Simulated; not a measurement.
# Rb5Yb: from a guess to a relaxed structure

The task: take a trial cell of Rb5Yb to zero force and stress.

Computed with an electronic-structure code (DFT PBE, scalar-relativistic, plane waves, PAW, unless a step's input says otherwise).

## Step 1: The structure to begin with

The structure is cubic, space group F-43m (No. 216). Conventional cell: a = 10.073 Å, b = 10.073 Å, c = 10.073 Å, α = 90.00°, β = 90.00°, γ = 90.00°. Rb (site symmetry 3m) has 3 Rb at 3.01 Å as nearest neighbours. Around Rb (site symmetry -43m) lie 12 Rb at 4.13 Å and 4 Yb at 4.36 Å. Yb (site symmetry -43m) has 16 Rb at 4.25 to 4.36 Å as nearest neighbours.

As a file:

```
CELL_PARAMETERS angstrom
0.00000 5.03632 5.03632
5.03632 0.00000 5.03632
5.03632 5.03632 0.00000
ATOMIC_POSITIONS crystal
Rb 0.60567 0.60567 0.60567
Rb 0.60567 0.60567 0.18299
Rb 0.60567 0.18299 0.60567
Rb 0.18299 0.60567 0.60567
Rb 0.25000 0.25000 0.25000
Yb 0.00000 0.00000 0.00000
```

The cell is invented: random cell by space group and Wyckoff sites (F-43m, No. 216). The dimensions are guesses.

## Step 2: Probe: one point on a coarse mesh

input.yaml

```yaml
crystal:
  lattice:
    - [0.0, 5.03632311, 5.03632311]
    - [5.03632311, 0.0, 5.03632311]
    - [5.03632311, 5.03632311, 0.0]
  atoms:
    - { symbol: Rb, position: [0.60566973, 0.60566973, 0.60566973] }
    - { symbol: Rb, position: [0.60566973, 0.60566973, 0.1829908] }
    - { symbol: Rb, position: [0.60566973, 0.1829908, 0.60566973] }
    - { symbol: Rb, position: [0.1829908, 0.60566973, 0.60566973] }
    - { symbol: Rb, position: [0.25, 0.25, 0.25] }
    - { symbol: Yb, position: [0.0, 0.0, 0.0] }
basis:
  ecutwfc: 420
kpoints:
  mp_grid: { grid: [4, 4, 4] }
hamiltonian:
  xc: pbe
scf:
  occupations: { method: gaussian, width: 0.1 }
  lower_state_search: "off"
output:
  forces: true
  stress: true
  eigenvalues: true
```

Run with:

```sh
> dft run input.yaml --threads 1 --pin off --max-ram 2560MiB --backend cpu --events-out ev --progress --plain --runs-dir out
```

Standard output (excerpt; [...] marks lines left out):

```text
[...]
SCF converged after 12 iterations
Free energy (F): -30126.223278 eV
[...]
E sigma→0 (E₀):  -30126.211137 eV
Entropy (-TS):   -0.024282 eV (-4.047 meV/atom)
Fermi energy:    7.088941 eV
[...]
--- Forces (eV/Å), atoms counted from 1 ---
  atom   1  Rb     1.32638812     1.32638812     1.32638812
  atom   2  Rb    -1.32638812    -1.32638812     1.32638812
  atom   3  Rb    -1.32638812     1.32638812    -1.32638812
  atom   4  Rb     1.32638812    -1.32638812    -1.32638812
  atom   5  Rb    -0.00000000     0.00000000     0.00000000
  atom   6  Yb    -0.00000000    -0.00000000     0.00000000
[...]
--- Stress (GPa, compression-positive) ---
        6.991851       0.000000       0.000000
        0.000000       6.991851      -0.000000
       -0.000000      -0.000000       6.991851
  P = ⅓ Tr σ = 6.9919 GPa (69.919 kbar)
--- Band table (eV; the first three rows and the last of 8) ---
[...]
```

It took 7.3 s on 1 thread of Arm Neoverse V2, shared host; peak memory 0.42 GiB.

Read-out: pressure 7.0 GPa, largest force 2.30 eV/Å, gap on this mesh none (metal). A guess like this is first relaxed loosely on the coarse mesh.

## Step 3: Rough relaxation on the coarse mesh

Changes to input.yaml since step 2:

```diff
@@ -25 +25,6 @@
   eigenvalues: true
+relax:
+  adjacent_minimum: "off"
+  f_tol: 0.04
+  max_steps: 70
+  cell: { stress_tol: 0.4 }
```

Run with:

```sh
> dft run input.yaml --threads 1 --pin off --max-ram 2560MiB --backend cpu --events-out ev --progress --plain --runs-dir out
```

Standard output:

```text
Warning: RAYON_NUM_THREADS=1 ignored (pool sized by the plan → 1); use --threads N
Engine: dft, aarch64-unknown-linux-gnu
Pseudopotentials: kind: paw
Pseudopotential: Rb, paw, valence charge 9, recommended cutoff 420 eV (normal), Rb.paw
Pseudopotential: Yb, paw, valence charge 24, recommended cutoff 420 eV (normal), Yb.paw
Functional definition: PBE
  parameter kappa = 0.804
  parameter beta = 0.06672455060314922
  exchange = pbe_x(kappa = kappa, mu = beta*pi^2/3)
  correlation = pbe_c(beta = beta)
Crystal: 6 atoms, lattice volume = 255.488 Å³
Basis set: ecut = 420 eV, 5029 PW (Γ), exchange–correlation on 96×96×96 points (8 copies of the dense FFT grid, shifted against one another)
Bands: 42, of which v1, the nominal top of the filled ones, is band 35 counted from 1 (34 counted from 0)
Symmetry: 24 space group operations
Space group: F-43m (ITA 216), of the structure as read, at distance tolerance 6.3e-5 Å
k-points: 8 of 64 (time reversal used)
Non-local potential: Rb, projectors of the file, l = 0: 3, l = 1: 2, l = 2: 2
Non-local potential: Yb, projectors of the file, l = 0: 3, l = 1: 2, l = 2: 2, l = 3: 3
PAW form: soft (Blöchl's): semilocal exchange-correlation on the pseudo side does not see the compensation charge
PAW one-centre angular grid: Rb, 110 points (default); XC on 64 Gauss nodes
PAW one-centre angular grid: Yb, 590 points (default); XC on 64 Gauss nodes
Initial density: superposition of atomic densities (neutral atoms: chi_scale 0, normalization atom), corrected by the library's trained network
Initial wavefunctions: pseudopotential atomic-orbital guess
Functional: x = pbe(κ = 0.804, μ = 0.2195149727645171), c = pbe(β = 0.06672455060314922)
SCF iter   1: F=—  HF=-30126.256059 eV  |F-HF|=—  |Δ(HF+E_count)|=         —  Δρ=5.31e-3  dr2=1.28e-1  ethr=1.77e-3  ⟨swp⟩=9.4  Hψ=1685  notcnv=0
preconditioner: auto → Kerker (q_TF=auto, 2.194 Å⁻¹)  [metal: Δε(μ)=0.096 eV  Ē_g=9.136 eV  σ=0.100 eV  W_gap=0.48  n_scr=58 (ndim 8)  ℏωp=16.6 eV  f_vac=0.000  D(μ)=4.85/eV (n_scr^D=26)]
SCF iter   2: F=—  HF=-30126.270817 eV  |F-HF|=—  |Δ(HF+E_count)|=   1.48e-2  Δρ=2.18e-2  dr2=1.14e0  ethr=1.86e-4  ⟨swp⟩=2.4  Hψ=733  notcnv=0  defer=5  recentre
SCF iter   3: F=—  HF=-30126.247743 eV  |F-HF|=—  |Δ(HF+E_count)|=   2.31e-2  Δρ=4.28e-3  dr2=8.38e-2  ethr=1.86e-4  ⟨swp⟩=2.0  Hψ=609  notcnv=0  defer=5
SCF iter   4: F=—  HF=-30126.233295 eV  |F-HF|=—  |Δ(HF+E_count)|=   1.44e-2  Δρ=2.45e-3  dr2=3.63e-2  ethr=1.21e-4  ⟨swp⟩=1.0  Hψ=400  notcnv=0
SCF iter   5: F=—  HF=-30126.224725 eV  |F-HF|=—  |Δ(HF+E_count)|=   8.57e-3  Δρ=1.76e-3  dr2=7.65e-3  ethr=5.26e-5  ⟨swp⟩=2.0  Hψ=416  notcnv=0
SCF iter   6: F=—  HF=-30126.225751 eV  |F-HF|=—  |Δ(HF+E_count)|=   1.03e-3  Δρ=3.26e-3  dr2=2.49e-2  ethr=1.11e-5  ⟨swp⟩=2.0  Hψ=444  notcnv=0  defer=2  recentre
SCF iter   7: F=—  HF=-30126.223615 eV  |F-HF|=—  |Δ(HF+E_count)|=   2.14e-3  Δρ=4.52e-4  dr2=7.13e-4  ethr=1.11e-5  ⟨swp⟩=2.0  Hψ=440  notcnv=0  defer=2
SCF iter   8: F=—  HF=-30126.223501 eV  |F-HF|=—  |Δ(HF+E_count)|=   1.14e-4  Δρ=3.12e-4  dr2=4.65e-4  ethr=1.03e-6  ⟨swp⟩=2.4  Hψ=584  notcnv=0  defer=2
SCF iter   9: F=—  HF=-30126.223505 eV  |F-HF|=—  |Δ(HF+E_count)|=   4.09e-6  Δρ=3.41e-4  dr2=3.31e-4  ethr=6.73e-7  ⟨swp⟩=2.8  Hψ=634  notcnv=0  defer=2
SCF iter  10: F=—  HF=-30126.223452 eV  |F-HF|=—  |Δ(HF+E_count)|=   5.32e-5  Δρ=7.92e-5  dr2=2.29e-5  ethr=4.80e-7  ⟨swp⟩=2.0  Hψ=371  notcnv=0  defer=2
SCF iter  11: F=—  HF=-30126.223278 eV  |F-HF|=—  |Δ(HF+E_count)|=   1.74e-4  Δρ=8.00e-6  dr2=2.68e-7  ethr=3.32e-8  ⟨swp⟩=2.0  Hψ=416  notcnv=0  defer=2
SCF iter  12: F=-30126.223278 eV  HF=-30126.223278 eV  |F-HF|=5.49e-8  |Δ(HF+E_count)|=   6.94e-9  Δρ=4.37e-6  dr2=7.04e-8  ethr=1.45e-10  ⟨swp⟩=10.5  Hψ=1588  notcnv=0
SCF 1 converged in 12 iterations: F = -30126.223278 eV  dr2 = 7.04e-8
relax step   1: F+E_penalty+E_count = -30126.22327799 eV  Δ(F+E_penalty+E_count) = +0.000e0 eV  max|allowed force component| = 1.326e0 eV/Å  Δτ_max = 0.0000 Å  P = +6.992 GPa  Ω = 255.488 Å³  (12 SCF iters, dr2 threshold 1.00e-7 eV, accepted)
Crystal: 6 atoms, lattice volume = 294.313 Å³
Basis set: ecut = 420 eV, 5769 PW (Γ), exchange–correlation on 96×96×96 points (8 copies of the dense FFT grid, shifted against one another)
Initial density: handed on by an earlier stage of this run
Initial wavefunctions: those handed on with the density
iter 1 solved again at ethr=1.59e-4 eV; its pass at ethr=3.10e-3 eV (dr2=1.10e-1 eV) is discarded
SCF iter   1: F=—  HF=-30128.431445 eV  |F-HF|=—  |Δ(HF+E_count)|=         —  Δρ=4.28e-3  dr2=1.08e-1  ethr=1.59e-4  ⟨swp⟩=2.0  Hψ=2512  notcnv=0
preconditioner: auto → Resta (q_TF=auto, 2.142 Å⁻¹)  ε∞=4.0  [insulator: Δε(μ)=0.162 eV  Ē_g=8.989 eV  σ=0.100 eV  W_gap=0.75  n_scr=58 (ndim 8)  ℏωp=15.5 eV  f_vac=0.000  D(μ)=5.23/eV (n_scr^D=26)  ε∞_Penn≈4.0]
SCF iter   2: F=—  HF=-30128.404407 eV  |F-HF|=—  |Δ(HF+E_count)|=   2.70e-2  Δρ=2.08e-3  dr2=2.31e-2  ethr=1.57e-4  ⟨swp⟩=2.2  Hψ=541  notcnv=0
SCF iter   3: F=—  HF=-30128.399273 eV  |F-HF|=—  |Δ(HF+E_count)|=   5.13e-3  Δρ=6.12e-4  dr2=1.19e-3  ethr=3.34e-5  ⟨swp⟩=2.9  Hψ=640  notcnv=0
SCF iter   4: F=—  HF=-30128.399198 eV  |F-HF|=—  |Δ(HF+E_count)|=   7.52e-5  Δρ=2.25e-4  dr2=2.25e-4  ethr=1.73e-6  ⟨swp⟩=3.1  Hψ=758  notcnv=0
SCF iter   5: F=—  HF=-30128.399073 eV  |F-HF|=—  |Δ(HF+E_count)|=   1.25e-4  Δρ=5.94e-5  dr2=1.69e-5  ethr=3.26e-7  ⟨swp⟩=2.5  Hψ=657  notcnv=0
SCF iter   6: F=—  HF=-30128.399076 eV  |F-HF|=—  |Δ(HF+E_count)|=   3.92e-6  Δρ=1.02e-5  dr2=7.85e-7  ethr=2.45e-8  ⟨swp⟩=2.6  Hψ=660  notcnv=0
SCF iter   7: F=-30128.399077 eV  HF=-30128.399077 eV  |F-HF|=1.77e-8  |Δ(HF+E_count)|=   1.15e-7  Δρ=2.57e-6  dr2=2.71e-8  ethr=8.70e-10  ⟨swp⟩=13.1  Hψ=2298  notcnv=0
SCF 2 converged in 7 iterations: F = -30128.399077 eV  dr2 = 2.71e-8
relax step   2: F+E_penalty+E_count = -30128.39907657 eV  Δ(F+E_penalty+E_count) = -2.176e0 eV  max|allowed force component| = 5.612e-1 eV/Å  Δτ_max = 0.1458 Å  P = +3.952 GPa  Ω = 294.313 Å³  energy of the carried Pulay correction = -2.711e-3 eV  (7 SCF iters, dr2 threshold 6.00e-7 eV, accepted)
Crystal: 6 atoms, lattice volume = 337.037 Å³
Basis set: ecut = 420 eV, 6615 PW (Γ), exchange–correlation on 96×96×96 points (8 copies of the dense FFT grid, shifted against one another)
iter 1 solved again at ethr=1.59e-4 eV; its pass at ethr=3.10e-3 eV (dr2=1.10e-1 eV) is discarded
SCF iter   1: F=—  HF=-30129.512808 eV  |F-HF|=—  |Δ(HF+E_count)|=         —  Δρ=4.24e-3  dr2=1.26e-1  ethr=1.59e-4  ⟨swp⟩=2.2  Hψ=2323  notcnv=0
eigensolver tolerance schedule calibrated: the retry pair's looser diagonalisation under-reported the residual by θ = 0.13 (0.10/decade); ethr = c·dr2/N_el runs at the constant in force after the calibration composes with the one it found (an armed cap, an earlier calibration), c = 9.9e-2
preconditioner: auto → Kerker (q_TF=auto, 2.095 Å⁻¹)  [metal: Δε(μ)=0.054 eV  Ē_g=8.879 eV  σ=0.100 eV  W_gap=0.29  n_scr=58 (ndim 8)  ℏωp=14.4 eV  f_vac=0.000  D(μ)=9.56/eV (n_scr^D=58)]
SCF iter   2: F=—  HF=-30129.504552 eV  |F-HF|=—  |Δ(HF+E_count)|=   8.26e-3  Δρ=2.74e-3  dr2=6.24e-2  ethr=1.59e-4  ⟨swp⟩=1.2  Hψ=383  notcnv=0
SCF iter   3: F=—  HF=-30129.500034 eV  |F-HF|=—  |Δ(HF+E_count)|=   4.52e-3  Δρ=1.68e-3  dr2=1.03e-2  ethr=8.97e-5  ⟨swp⟩=2.1  Hψ=537  notcnv=0
SCF iter   4: F=—  HF=-30129.498913 eV  |F-HF|=—  |Δ(HF+E_count)|=   1.12e-3  Δρ=5.49e-4  dr2=1.76e-3  ethr=1.47e-5  ⟨swp⟩=2.8  Hψ=594  notcnv=0
SCF iter   5: F=—  HF=-30129.498827 eV  |F-HF|=—  |Δ(HF+E_count)|=   8.62e-5  Δρ=3.48e-4  dr2=7.28e-4  ethr=2.52e-6  ⟨swp⟩=2.4  Hψ=552  notcnv=0
SCF iter   6: F=—  HF=-30129.498724 eV  |F-HF|=—  |Δ(HF+E_count)|=   1.02e-4  Δρ=9.05e-5  dr2=3.90e-5  ethr=1.05e-6  ⟨swp⟩=2.4  Hψ=601  notcnv=0
SCF iter   7: F=—  HF=-30129.498533 eV  |F-HF|=—  |Δ(HF+E_count)|=   1.91e-4  Δρ=4.11e-5  dr2=1.56e-5  ethr=5.61e-8  ⟨swp⟩=3.0  Hψ=852  notcnv=0
SCF iter   8: F=—  HF=-30129.498528 eV  |F-HF|=—  |Δ(HF+E_count)|=   5.74e-6  Δρ=2.00e-5  dr2=2.98e-6  ethr=2.25e-8  ⟨swp⟩=2.9  Hψ=648  notcnv=0
SCF iter   9: F=-30129.498526 eV  HF=-30129.498526 eV  |F-HF|=3.11e-7  |Δ(HF+E_count)|=   1.17e-6  Δρ=7.38e-6  dr2=4.08e-7  ethr=8.62e-10  ⟨swp⟩=10.4  Hψ=2449  notcnv=0
SCF 3 converged in 9 iterations: F = -30129.498526 eV  dr2 = 4.08e-7
relax step   3: F+E_penalty+E_count = -30129.49852618 eV  Δ(F+E_penalty+E_count) = -1.099e0 eV  max|allowed force component| = 2.770e-1 eV/Å  Δτ_max = 0.0913 Å  P = +2.358 GPa  Ω = 337.037 Å³  energy of the carried Pulay correction = -5.287e-3 eV  (9 SCF iters, dr2 threshold 6.00e-7 eV, accepted)
[... 14 lines left out ...]
relax step   4: F+E_penalty+E_count = -30130.11734289 eV  Δ(F+E_penalty+E_count) = -6.188e-1 eV  max|allowed force component| = 6.578e-2 eV/Å  Δτ_max = 0.0815 Å  P = +1.229 GPa  Ω = 383.896 Å³  energy of the carried Pulay correction = -7.726e-3 eV  (9 SCF iters, dr2 threshold 6.00e-7 eV, accepted)
[... 18 lines left out ...]
relax step   5: F+E_penalty+E_count = -30130.35576188 eV  Δ(F+E_penalty+E_count) = -2.384e-1 eV  max|allowed force component| = 2.098e-3 eV/Å  Δτ_max = 0.0305 Å  P = +0.241 GPa  Ω = 435.068 Å³  energy of the carried Pulay correction = -1.002e-2 eV  (13 SCF iters, dr2 threshold 6.00e-7 eV, accepted)
[... 17 lines left out ...]
relax step   6: F+E_penalty+E_count = -30130.41751219 eV  Δ(F+E_penalty+E_count) = -6.175e-2 eV  max|allowed force component| = 1.993e-3 eV/Å  Δτ_max = 0.0000 Å  P = +0.535 GPa  Ω = 435.068 Å³  stress off target by 5.35e-1 GPa  SCF on the basis re-selected at this cell (its energy is not comparable with the rows above)  (12 SCF iters)
[... 14 lines left out ...]
relax step   7: F+E_penalty+E_count = -30130.49142210 eV  Δ(F+E_penalty+E_count) = -7.391e-2 eV  max|allowed force component| = 7.832e-3 eV/Å  Δτ_max = 0.0032 Å  P = +0.228 GPa  Ω = 467.536 Å³  energy of the carried Pulay correction = -1.602e-3 eV  (8 SCF iters, dr2 threshold 6.00e-7 eV, accepted)
[... 14 lines left out ...]
relax step   8: F+E_penalty+E_count = -30130.51215924 eV  Δ(F+E_penalty+E_count) = -2.074e-2 eV  max|allowed force component| = 4.399e-3 eV/Å  Δτ_max = 0.0021 Å  P = +0.038 GPa  Ω = 494.849 Å³  energy of the carried Pulay correction = -2.846e-3 eV  (9 SCF iters, accepted)
iter 1 solved again at ethr=7.94e-7 eV; its pass at ethr=3.10e-3 eV (dr2=5.48e-4 eV) is discarded
SCF iter   1: F=—  HF=-30130.516132 eV  |F-HF|=—  |Δ(HF+E_count)|=         —  Δρ=8.12e-5  dr2=5.29e-6  ethr=7.94e-7  ⟨swp⟩=5.0  Hψ=2513  notcnv=0
preconditioner: auto → Resta (q_TF=auto, 1.965 Å⁻¹)  ε∞=26.7  [insulator: Δε(μ)=0.119 eV  Ē_g=1.508 eV  σ=0.100 eV  W_gap=0.60  n_scr=58 (ndim 8)  ℏωp=7.6 eV  f_vac=0.000  D(μ)=9.18/eV (n_scr^D=58)  ε∞_Penn≈26.7]
SCF iter   2: F=—  HF=-30130.515764 eV  |F-HF|=—  |Δ(HF+E_count)|=   3.67e-4  Δρ=1.35e-4  dr2=7.09e-5  ethr=7.66e-9  ⟨swp⟩=3.0  Hψ=672  notcnv=0
SCF iter   3: F=—  HF=-30130.515750 eV  |F-HF|=—  |Δ(HF+E_count)|=   1.43e-5  Δρ=3.09e-5  dr2=6.80e-7  ethr=7.66e-9  ⟨swp⟩=3.0  Hψ=671  notcnv=0
SCF iter   4: F=—  HF=-30130.515746 eV  |F-HF|=—  |Δ(HF+E_count)|=   3.51e-6  Δρ=1.17e-5  dr2=1.24e-7  ethr=9.85e-10  ⟨swp⟩=3.0  Hψ=663  notcnv=0
SCF iter   5: F=—  HF=-30130.515746 eV  |F-HF|=—  |Δ(HF+E_count)|=   3.12e-7  Δρ=2.76e-6  dr2=1.20e-8  ethr=1.79e-10  ⟨swp⟩=2.8  Hψ=605  notcnv=0
SCF iter   6: F=-30130.515746 eV  HF=-30130.515746 eV  |F-HF|=1.55e-9  |Δ(HF+E_count)|=   1.01e-8  Δρ=3.89e-7  dr2=1.59e-9  ethr=5.57e-12  ⟨swp⟩=7.6  Hψ=1403  notcnv=0
SCF 9 converged in 6 iterations: F = -30130.515746 eV  dr2 = 1.59e-9
relax step   9: F+E_penalty+E_count = -30130.51574610 eV  Δ(F+E_penalty+E_count) = -3.587e-3 eV  max|allowed force component| = 4.407e-3 eV/Å  Δτ_max = 0.0000 Å  P = +0.041 GPa  Ω = 494.849 Å³  stress off target by 4.05e-2 GPa  SCF on the basis re-selected at this cell (its energy is not comparable with the rows above)  (6 SCF iters)
basis re-selected at this cell: Δ(F+E_penalty+E_count) = -3.587e-3 eV, ΔP = +0.003 GPa vs the last step (what re-selecting the basis moved, of the pressure what is left beyond the Pulay correction that the steps carried, after the strain that the cell walked since its last selection, with what the two solves' SCF thresholds leave and, on support functions, any second-order correction that the steps lacked; it is no measure of the basis error at this ecutwfc). This SCF's stress stands 4.05e-2 GPa from its target on what of the cell is left free (relax.cell.stress_tol is 4.00e-1 GPa) and its largest allowed force component is 4.41e-3 eV/Å (relax.f_tol is 4.00e-2 eV/Å): within both
SCF converged after 6 iterations
Free energy (F): -30130.515746 eV
Harris-Foulkes:  -30130.515746 eV  (|F-HF|=1.55e-9)
Internal energy: -30130.469837 eV  (E = F + TS)
E sigma→0 (E₀):  -30130.492791 eV
Entropy (-TS):   -0.045909 eV (-7.652 meV/atom)
Fermi energy:    2.599693 eV
--- Per-component energies (eV) ---
  E_band       = -764.388419
  E_kinetic    = 1297.470322
  E_local      = -12197.382665  (includes V_loc(G=0)·N_el)
  E_nonlocal   = 1439.132315
  E_hartree    = 4827.457309
  E_xc         = -804.101960
  E_vxc        = -871.894165  (∫ρ·V_xc dr)
  E_paw        = -20455.592699  (= ΣΔE_a)
  E_vpaw       = -86.627390  (= ΣTr[D̂ρ^β])
  E_aug_tail   = -0.000002  (compensation charges beyond the density's cutoff)
  E_ewald      = -4237.452458
  E_smearing   = -0.045909  (= −TS)
  E_closure    = -0.000000  (closes the sum)
  Σ components = -30130.515746   (vs F -30130.515746, Δ=0.00e0)
--- Forces (eV/Å), atoms counted from 1 ---
  atom   1  Rb    -0.00440713    -0.00440713    -0.00440713
  atom   2  Rb     0.00440713     0.00440713    -0.00440713
  atom   3  Rb     0.00440713    -0.00440713     0.00440713
  atom   4  Rb    -0.00440713     0.00440713     0.00440713
  atom   5  Rb    -0.00000000     0.00000000     0.00000000
  atom   6  Yb    -0.00000000    -0.00000000    -0.00000000
  max |Σ_I F_I| component: 9.54e-18 eV/Å
--- Stress (GPa, compression-positive) ---
        0.040546       0.000000       0.000000
        0.000000       0.040546      -0.000000
        0.000000      -0.000000       0.040546
  P = ⅓ Tr σ = 0.0405 GPa (0.405 kbar)
--- Band table (eV; the first three rows and the last of 8) ---
  k-point 0: bands = ["-49.5950", "-26.3252", "-26.3101", "-26.3101", "-26.3101", "-26.1853", "-22.1052", "-22.1052", "-22.1052", "-10.6210", "-10.4821", "-10.4821", "-10.4821", "-10.4374", "-10.4374", "-10.3440", "-10.3440", "-10.3440", "-10.3286", "-10.3286", "-10.3286", "-10.2650", "-10.2650", "-10.2650", "0.0954", "2.1888", "2.1893", "2.1893", "2.1893", "2.1910", "2.1910", "2.1910", "2.2951", "2.9872", "2.9872", "2.9872", "3.3235", "3.3235", "3.3235", "3.5286", "3.7533", "3.7533"]
  k-point 1: bands = ["-49.5950", "-26.3236", "-26.3117", "-26.3101", "-26.3101", "-26.1853", "-22.1052", "-22.1052", "-22.1052", "-10.5976", "-10.4743", "-10.4722", "-10.4722", "-10.4308", "-10.4308", "-10.3614", "-10.3592", "-10.3592", "-10.3440", "-10.3308", "-10.3308", "-10.2664", "-10.2648", "-10.2648", "0.2929", "1.8225", "2.1894", "2.1898", "2.1898", "2.1900", "2.1906", "2.1906", "2.1910", "2.6512", "2.9364", "2.9364", "3.2664", "3.2664", "3.3288", "3.6766", "3.6766", "3.7871"]
  k-point 2: bands = ["-49.5950", "-26.3215", "-26.3139", "-26.3101", "-26.3101", "-26.1853", "-22.1052", "-22.1052", "-22.1052", "-10.5707", "-10.4639", "-10.4639", "-10.4412", "-10.4233", "-10.4037", "-10.4037", "-10.3948", "-10.3948", "-10.3440", "-10.3312", "-10.3312", "-10.2674", "-10.2647", "-10.2647", "0.6555", "1.2454", "2.1894", "2.1898", "2.1898", "2.1905", "2.1905", "2.1906", "2.1910", "2.4948", "2.9036", "2.9036", "3.1528", "3.1528", "3.3351", "3.9321", "3.9769", "3.9769"]
  k-point 7: bands = ["-49.5950", "-26.3182", "-26.3171", "-26.3101", "-26.3101", "-26.1853", "-22.1052", "-22.1052", "-22.1052", "-10.5178", "-10.5080", "-10.4447", "-10.4408", "-10.4135", "-10.4081", "-10.4074", "-10.4030", "-10.3643", "-10.3641", "-10.3491", "-10.3490", "-10.2664", "-10.2651", "-10.2649", "0.8412", "1.7157", "1.7759", "1.8981", "2.1899", "2.1900", "2.1903", "2.1905", "2.1906", "2.1908", "2.1908", "3.2908", "3.3106", "3.3223", "3.5102", "4.0019", "4.1156", "4.3157"]
--- Relaxed structure (7 steps of the walk, 7 accepted, 2 SCFs on fresh bases) ---
  F+E_penalty+E_count = -30130.51574610 eV   max|allowed force component| = 4.407e-3 eV/Å   (the final SCF, on the basis selected at the relaxed cell)
  cell:  # Å, volume = 494.8488 Å³
    - [7.085751733245436e-34, 6.277896856163856, 6.2778968561638555]
    - [6.2778968561638555, -2.420301715625405e-34, 6.2778968561638555]
    - [6.2778968561638555, 6.277896856163856, 2.2642559471179775e-33]
  atoms:
    - { symbol: Rb, position: [0.6257433337046295, 0.6257433337046295, 0.6257433337046295] }
    - { symbol: Rb, position: [0.6257433337046295, 0.6257433337046295, 0.1227699988861114] }
    - { symbol: Rb, position: [0.6257433337046295, 0.1227699988861114, 0.6257433337046295] }
    - { symbol: Rb, position: [0.1227699988861114, 0.6257433337046295, 0.6257433337046295] }
    - { symbol: Rb, position: [0.25, 0.25, 0.25] }
    - { symbol: Yb, position: [3.924272221232898e-17, 3.674551444266467e-17, 3.6709635020686744e-17] }
```

Wall time 1.8 min (1 thread of Arm Neoverse V2, shared host); peak memory 0.6 GiB.

Relaxation path:

```
step  E - E(step 1) (eV/cell)  largest force component (eV/Å)  pressure (GPa)  volume (Å³)
   1                   0.0000                          1.3264            6.99       255.49
   2                  -2.1758                          0.5612            3.95       294.31
   3                  -3.2752                          0.2770            2.36       337.04
   4                  -3.8941                          0.0658            1.23       383.90
   5                  -4.1325                          0.0021            0.24       435.07
   6                  -4.1942                          0.0020            0.54       435.07
   7                  -4.2681                          0.0078            0.23       467.54
   8                  -4.2889                          0.0044            0.04       494.85
   9                  -4.2925                          0.0044            0.04       494.85
```

Step 1 is the start. Steps 6, 9 each repeat the geometry before them on a plane-wave basis chosen anew, so the energy can jump there without any move.

Lengths and angles in the start's conventional setting:

|  | before | after | change |
| --- | --- | --- | --- |
| a (Å) | 10.073 | 12.556 | +24.7 % |
| b (Å) | 10.073 | 12.556 | +24.7 % |
| c (Å) | 10.073 | 12.556 | +24.7 % |
| volume (Å³/atom) | 42.58 | 82.47 | +93.7 % |
| shortest distance (Å) | 3.011 | 4.413 | +46.6 % |
| space group (0.01 Å) | F-43m | F-43m | same |

Forces and stress were held to the start's 24 operations: a distortion of lower symmetry was not tested.

[end of part 1 of 2]
